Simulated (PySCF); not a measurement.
# C6H8S: runs on many settings, part 2 of 2

PySCF 2.14.0. Atoms count from 0.

### 4 NMR shieldings: OPBE/6-311+G(2d,p)

Job settings and geometry (Å):

```
{"job": {"kind": "nmr", "xc": "OPBE", "basis": "6-311+G(2d,p)", "pop": false}, "charge": 0, "multiplicity": 1}
C     -2.637539     0.367559    -0.556905
S     -1.628770    -1.135426    -0.426587
C     -0.064914    -0.471106    -0.031832
C      0.316249     0.806595     0.161591
C      1.729523     0.826073     0.458780
C      2.215437    -0.422645     0.449041
C      1.113953    -1.381062     0.132750
H     -2.236023     1.005426    -1.338496
H     -2.646620     0.881780     0.399264
H     -3.640073     0.043911    -0.817195
H     -0.294518     1.688443     0.110668
H      2.277744     1.730785     0.653508
H      3.227114    -0.733995     0.631109
H      1.309486    -1.947525    -0.779834
H      0.954537    -2.107244     0.932227
```

Method: GIAO OPBE/6-311+G(2d,p) NMR shielding, non-relativistic, gas phase.

The log of the run:

```text
coarse grid: 13104 points
cycle   1  E = -631.5048464107  dE =  7.973e-01  |g| = 5.508e-01  |ddm| = 5.734e+00
cycle   2  E = -631.3467672652  dE =  1.581e-01  |g| = 9.251e-01  |ddm| = 3.838e+00
cycle   3  E = -631.5769101563  dE = -2.301e-01  |g| = 1.804e-01  |ddm| = 2.594e+00
cycle   4  E = -631.5853549646  dE = -8.445e-03  |g| = 9.249e-02  |ddm| = 6.378e-01
cycle   5  E = -631.5874232575  dE = -2.068e-03  |g| = 3.747e-02  |ddm| = 1.820e-01
cycle   6  E = -631.5877642119  dE = -3.410e-04  |g| = 8.135e-03  |ddm| = 8.607e-02
cycle   7  E = -631.5877779681  dE = -1.376e-05  |g| = 3.372e-03  |ddm| = 2.521e-02
cycle   8  E = -631.5877805392  dE = -2.571e-06  |g| = 1.429e-03  |ddm| = 6.124e-03
final grid: 121976 points
cycle   9  E = -631.5685096490  dE = -2.323e-04  |g| = 1.612e-02  |ddm| = 4.589e-01
cycle  10  E = -631.5683180058  dE =  1.916e-04  |g| = 3.091e-02  |ddm| = 8.565e-02
cycle  11  E = -631.5685731257  dE = -2.551e-04  |g| = 4.669e-03  |ddm| = 6.940e-02
cycle  12  E = -631.5685789080  dE = -5.782e-06  |g| = 1.402e-03  |ddm| = 7.760e-03
cycle  13  E = -631.5685793550  dE = -4.470e-07  |g| = 5.542e-04  |ddm| = 3.319e-03
cycle  14  E = -631.5685794308  dE = -7.578e-08  |g| = 1.516e-04  |ddm| = 9.608e-04
cycle  15  E = -631.5685794366  dE = -5.803e-09  |g| = 5.353e-05  |ddm| = 5.724e-04
cycle  16  E = -631.5685794371  dE = -5.118e-10  |g| = 3.102e-05  |ddm| = 1.025e-04
converged SCF energy = -631.5685794371

GIAO shielding tensors (ppm)
atom      isotropic    diamagn.    paramagn.     s11        s22        s33       span
  0 C      169.961     247.940     -77.980    160.341    161.400    188.141     27.800
  1 S      476.305    1055.191    -578.886    301.101    456.986    670.827    369.726
  2 C       45.828     236.607    -190.779    -29.384     34.918    131.950    161.335
  3 C       71.615     250.096    -178.481     -4.964     66.989    152.820    157.784
  4 C       59.115     256.303    -197.188    -30.538     58.868    149.016    179.554
  5 C       64.704     256.451    -191.747    -24.627     65.322    153.418    178.045
  6 C      144.876     241.429     -96.553    132.004    139.476    163.149     31.144
  7 H       29.371      29.419      -0.047     25.363     26.720     36.031     10.668
  8 H       29.323      29.395      -0.072     25.289     26.653     36.029     10.740
  9 H       29.560      29.878      -0.317     24.687     27.287     36.707     12.021
 10 H       25.704      29.583      -3.879     23.200     23.644     30.269      7.069
 11 H       25.006      29.791      -4.785     23.842     24.365     26.810      2.968
 12 H       25.382      30.677      -5.295     24.500     25.339     26.307      1.807
 13 H       28.640      31.047      -2.407     23.590     28.383     33.947     10.357
 14 H       28.619      31.201      -2.582     23.609     28.357     33.891     10.282
```

Run time: 30 s. Hardware: 1 thread of AMD EPYC 9R45, shared host; peak memory 0.77 GiB.

In short: δ C2 144.4, C4 131.1, C5 125.5, C3 118.6, H11 6.87, H12 6.49 ppm.

### 5 Shielding tensors: mPW1PW91/pcSseg-1

Same as in step 4 but for these lines:

```diff
@@ -1,2 +1,2 @@
-{"job": {"kind": "nmr", "xc": "OPBE", "basis": "6-311+G(2d,p)", "pop": false}, "charge": 0, "multiplicity": 1}
+{"job": {"kind": "nmr", "xc": "mPW1PW91", "basis": "pcSseg-1", "pop": true, "scf": {"guess": "huckel"}}, "charge": 0, "multiplicity": 1}
 C     -2.637539     0.367559    -0.556905
```

With the program's defaults for keys left out, this is: GIAO mPW1PW91/pcSseg-1 NMR shielding, non-relativistic, gas phase.

The log of the run:

```text
final grid: 121976 points
cycle   1  E = -627.5996079232  dE =  8.455e-01  |g| = 3.775e+00  |ddm| = 5.578e+00
cycle   2  E = -597.7680284084  dE =  2.983e+01  |g| = 8.431e+00  |ddm| = 6.582e+01
cycle   3  E = -627.4387426034  dE = -2.967e+01  |g| = 2.686e+00  |ddm| = 6.624e+01
cycle   4  E = -624.4977155424  dE =  2.941e+00  |g| = 4.180e+00  |ddm| = 1.142e+01
cycle   5  E = -631.4394901988  dE = -6.942e+00  |g| = 5.284e-01  |ddm| = 1.034e+01
cycle   6  E = -631.4760848411  dE = -3.659e-02  |g| = 4.159e-01  |ddm| = 8.108e-01
cycle   7  E = -631.5201835025  dE = -4.410e-02  |g| = 1.404e-01  |ddm| = 4.999e-01
cycle   8  E = -631.5250250450  dE = -4.842e-03  |g| = 8.044e-02  |ddm| = 2.096e-01
cycle   9  E = -631.5268575730  dE = -1.833e-03  |g| = 1.848e-02  |ddm| = 1.039e-01
cycle  10  E = -631.5269359075  dE = -7.833e-05  |g| = 6.570e-03  |ddm| = 1.999e-02
cycle  11  E = -631.5269448302  dE = -8.923e-06  |g| = 2.227e-03  |ddm| = 6.714e-03
cycle  12  E = -631.5269461261  dE = -1.296e-06  |g| = 8.564e-04  |ddm| = 3.670e-03
cycle  13  E = -631.5269463004  dE = -1.744e-07  |g| = 2.072e-04  |ddm| = 1.014e-03
cycle  14  E = -631.5269463102  dE = -9.734e-09  |g| = 8.573e-05  |ddm| = 2.338e-04
cycle  15  E = -631.5269463117  dE = -1.575e-09  |g| = 2.723e-05  |ddm| = 1.109e-04
cycle  16  E = -631.5269463119  dE = -1.594e-10  |g| = 1.091e-05  |ddm| = 3.167e-05
converged SCF energy = -631.5269463119

GIAO shielding tensors (ppm)
atom      isotropic    diamagn.    paramagn.     s11        s22        s33       span
  0 C      165.742     251.739     -85.998    155.300    158.814    183.111     27.812
  1 S      485.265    1056.766    -571.501    294.509    463.163    698.124    403.615
  2 C       29.160     262.480    -233.320    -59.888     19.845    127.525    187.414
  3 C       58.988     251.500    -192.512    -30.196     58.882    148.276    178.472
  4 C       45.529     252.748    -207.219    -57.978     49.575    144.989    202.967
  5 C       50.067     255.478    -205.411    -52.953     54.204    148.950    201.902
  6 C      139.419     247.937    -108.519    127.966    131.876    158.415     30.449
  7 H       29.346      31.114      -1.768     24.914     26.939     36.184     11.270
  8 H       29.297      31.062      -1.765     24.832     26.863     36.196     11.364
  9 H       29.515      28.302       1.213     24.424     26.719     37.401     12.977
 10 H       25.853      34.319      -8.466     23.097     24.138     30.324      7.227
 11 H       25.110      30.754      -5.643     23.729     24.552     27.050      3.321
 12 H       25.339      30.555      -5.216     24.018     25.950     26.049      2.031
 13 H       28.737      29.003      -0.266     23.608     28.281     34.321     10.712
 14 H       28.715      28.939      -0.224     23.604     28.251     34.289     10.685
```

Run time: 13 s. Hardware: 1 thread of AMD EPYC 9R45, shared host; peak memory 0.79 GiB.

Key values: δ C2 156.9, C4 140.5, C5 136.0, C3 127.1, H11 6.66, H12 6.43 ppm.

### 6 Ultraviolet spectrum: HSE06/MINI in chloroform

Same as in step 5 but for these lines:

```diff
@@ -1,2 +1,2 @@
-{"job": {"kind": "nmr", "xc": "mPW1PW91", "basis": "pcSseg-1", "pop": true, "scf": {"guess": "huckel"}}, "charge": 0, "multiplicity": 1}
+{"job": {"kind": "uv", "xc": "HSE06", "basis": "MINI", "solvent": "chloroform", "nstates": 12, "ntriplets": 5, "tda": false}, "charge": 0, "multiplicity": 1}
 C     -2.637539     0.367559    -0.556905
```

With the program's defaults for keys left out, this is: TDDFT HSE06/MINI, vertical, IEF-PCM chloroform (non-equilibrium linear response), core orbitals frozen in the response.

The log of the run:

```text
coarse grid: 13104 points
cycle   1  E = -627.3057860872  dE =  1.073e+00  |g| = 1.761e-01  |ddm| = 6.182e+00
cycle   2  E = -627.2982429293  dE =  7.543e-03  |g| = 2.380e-01  |ddm| = 8.022e-01
cycle   3  E = -627.3181051568  dE = -1.986e-02  |g| = 4.019e-02  |ddm| = 4.969e-01
cycle   4  E = -627.3186082697  dE = -5.031e-04  |g| = 1.160e-02  |ddm| = 8.575e-02
cycle   5  E = -627.3186623294  dE = -5.406e-05  |g| = 2.037e-03  |ddm| = 2.894e-02
cycle   6  E = -627.3186640366  dE = -1.707e-06  |g| = 6.780e-04  |ddm| = 5.295e-03
final grid: 121976 points
cycle   7  E = -627.3169499601  dE = -8.725e-06  |g| = 2.824e-03  |ddm| = 1.644e-02
cycle   8  E = -627.3169497618  dE =  1.984e-07  |g| = 3.040e-03  |ddm| = 1.062e-02
cycle   9  E = -627.3169529922  dE = -3.230e-06  |g| = 6.492e-04  |ddm| = 5.957e-03
cycle  10  E = -627.3169531351  dE = -1.429e-07  |g| = 1.070e-04  |ddm| = 1.184e-03
cycle  11  E = -627.3169531397  dE = -4.547e-09  |g| = 1.410e-05  |ddm| = 2.390e-04
cycle  12  E = -627.3169531397  dE = -5.866e-11  |g| = 5.655e-06  |ddm| = 3.155e-05
converged SCF energy = -627.3169531397

Static polarisability (au): isotropic 64.728, principal 23.885 72.286 98.013

Singlet excitations
state   eV       nm        f      main configurations
  1   4.6677    265.6   0.26643   H->L 0.98
  2   6.6981    185.1   0.02380   H-1->L 0.86, H->L+1 0.10
  3   6.9555    178.3   0.00028   H->L+2 0.94
  4   7.1856    172.5   0.00615   H-2->L 0.93
  5   7.2551    170.9   0.00297   H->L+1 0.45, H-3->L 0.41, H-1->L 0.08
  6   7.8564    157.8   0.00364   H->L+3 0.95
  7   8.3889    147.8   0.27883   H-3->L 0.44, H->L+1 0.35, H-1->L+1 0.16
  8   8.4180    147.3   0.00070   H-4->L 0.95
  9   8.8126    140.7   0.00096   H-5->L 0.96
 10   9.2284    134.4   0.00733   H-6->L 0.95
 11   9.3431    132.7   0.00064   H-1->L+2 0.92
 12   9.8255    126.2   0.00338   H-7->L 0.91

Triplet excitations (Tamm-Dancoff, eV): 2.8883 5.0254 5.7099 6.3865 6.8372
```

Run time: 4.5 s. Hardware: 1 thread of AMD EPYC 9R45, shared host.

Frontier orbitals and where they lie:

| orbital | eV | atoms |
| --- | --- | --- |
| HOMO−3 | -10.50 | C3 30 %, C4 23 %, C2 14 % |
| HOMO−2 | -10.25 | S1 68 %, C0 14 %, C2 7 % |
| HOMO−1 | -9.25 | S1 33 %, C5 22 %, C4 21 % |
| HOMO | -7.01 | S1 47 %, C3 20 %, C5 18 % |
| LUMO | -2.52 | C5 29 %, C2 28 %, C4 16 % |
| LUMO+1 | 0.56 | C3 33 %, C4 32 %, C2 16 % |
| LUMO+2 | 0.76 | S1 49 %, C0 45 % |

With each of the 12 states as a Gaussian band of 0.4 eV half-width at 1/e, the curve within the window shown has maxima at 265 nm (ε 11,000), 183 nm (ε 1,100), 147 nm (ε 11,000) L/(mol cm). Beyond the last state computed it falls off for lack of states. The curve at chosen wavelengths:

(nm, ε (L/mol/cm)): (122, 80), (129, 253), (137, 1208), (144, 8994), (151, 8842), (158, 1732), (166, 385), (173, 647), (180, 993), (188, 919), (195, 444), (202, 123), (209, 22), (217, 15), (224, 111), (231, 554), (238, 1840), (246, 4731), (253, 7879), (260, 10223), (268, 10626), (275, 9071), (282, 6654), (289, 4288), (297, 2269), (304, 1178)

Ground-state properties from the same run:

| property | computed |
| --- | --- |
| dipole moment (D) | 1.13 |
| polarisability (Å³) | 9.59 |
| HOMO–LUMO gap (eV) | 4.49 |
| −ε(HOMO) (eV) | 7.01 |

### 7 Side by side: NMR shifts

Shifts (ppm) of some atoms, chosen among heavy atoms and hydrogens apart, means over like atoms, with basis size and wall time:

| run | C2 | C4 | C5 | C3 | C6 | H10 | H13 | functions | time |
| --- | --- | --- | --- | --- | --- | --- | --- | --- | --- |
| HF/pcSseg-1 | 160.0 | 141.0 | 137.6 | 127.7 | 41.2 | 5.91 | 2.83 | 166 | 5.5 s |
| OPBE/6-311+G(2d,p) | 144.4 | 131.1 | 125.5 | 118.6 | 45.3 | 6.17 | 3.24 | 245 | 30 s |
| mPW1PW91/pcSseg-1 | 156.9 | 140.5 | 136.0 | 127.1 | 46.6 | 5.91 | 3.04 | 166 | 13 s |

### 8 What came out

This closing draws on all 2 parts.

| quantity | value |
| --- | --- |
| ¹³C shifts against TMS (HF/pcSseg-1) | 160.0, 141.0, 137.6, 127.7, 41.2, 18.0 ppm |
| ¹H shifts against TMS (HF/pcSseg-1, means over atoms taken as alike) | 6.63, 6.50, 5.91, 2.83, 2.37 ppm |
| shieldings of S (HF/pcSseg-1) | S1 562.5 ppm |
| largest coupling of the table (PBE0/pcSseg-0) | ¹J(C,H) C5–H12, 190.4 Hz |
| lowest singlet (HSE06/MINI) | 4.67 eV (266 nm), f = 0.266 |
| brightest single state of those computed | state 7, 8.39 eV, f = 0.279 |
| lowest triplet | 2.89 eV |
| range of the shift of C2 | 144.4 to 160.0 ppm |
| property runs in this session | 5, of which 0 failed and 1 gave unsound results |

A minimal basis gives no usable values, so read them as a test of settings alone. At HF/pcSseg-1: The largest span, 425 ppm, is at S1, where the paramagnetic term is -492 ppm. In the run at PBE0/pcSseg-0, the largest coupling of the table is C5–H12, 190.4 Hz, of which the Fermi-contact term gives 188.9 Hz. Couplings across rotatable bonds belong to this one conformer; where others are populated, the observed values are averages. The lowest singlet, at 4.67 eV, is HOMO→LUMO 0.98 and is bright; of the 12 states computed, the strongest absorption comes from state 7 at 8.39 eV. The lowest triplet lies 1.78 eV below the lowest singlet (triplets in Tamm-Dancoff, singlets in full TDDFT). The basis of HSE06/MINI has no diffuse functions, so Rydberg states are missing and the high states are unreliable. Among the atoms with a shift in every run: Across the 3 runs the shift of C2 moves most, between 144.4 (OPBE/6-311+G(2d,p)) and 160.0 ppm (HF/pcSseg-1). Couplings from bases without tight functions are rough.
